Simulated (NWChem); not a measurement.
Species: C3H6O2; SMILES C1C(O)CO1

```xyz
11

O     -0.0388    -1.7353    -0.3244
C      0.0268    -0.5456     0.4178
C     -1.0280     0.4987     0.0176
O     -0.0274     1.5310    -0.1036
C      1.0314     0.5579    -0.0063
H      0.5958    -2.3656     0.0608
H      0.0460    -0.7340     1.5165
H     -1.5042     0.2361    -0.9569
H     -1.8190     0.7544     0.7561
H      1.4997     0.3246    -0.9928
H      1.8213     0.8613     0.7168
```
Atoms are numbered in this order, from 1.

Computed with NWChem. Pople sets run with spherical d functions. Coordinates come from a PBE-D3(BJ)/def2-SVP optimisation. Atomic charges in e: unrestrained fits to the electrostatic potential beside Mulliken populations; buried atoms are poorly determined by the fit.

For level Hartree-Fock/6-31G*:

| Quantity | Result |
|---|---|
| Mulliken O1 | -0.78 |
| Mulliken C2 | 0.10 |
| Mulliken C3 | 0.03 |
| Mulliken O4 | -0.67 |
| Mulliken C5 | 0.02 |

**Question.** How do the values read with level B3LYP/def2-SVP instead?

**Answer.** The Mulliken O1 is -0.28. The Mulliken C2 is -0.01, the Mulliken C3 comes out as 0.24 and the Mulliken O4 is -0.40. The Mulliken C5 is 0.24.
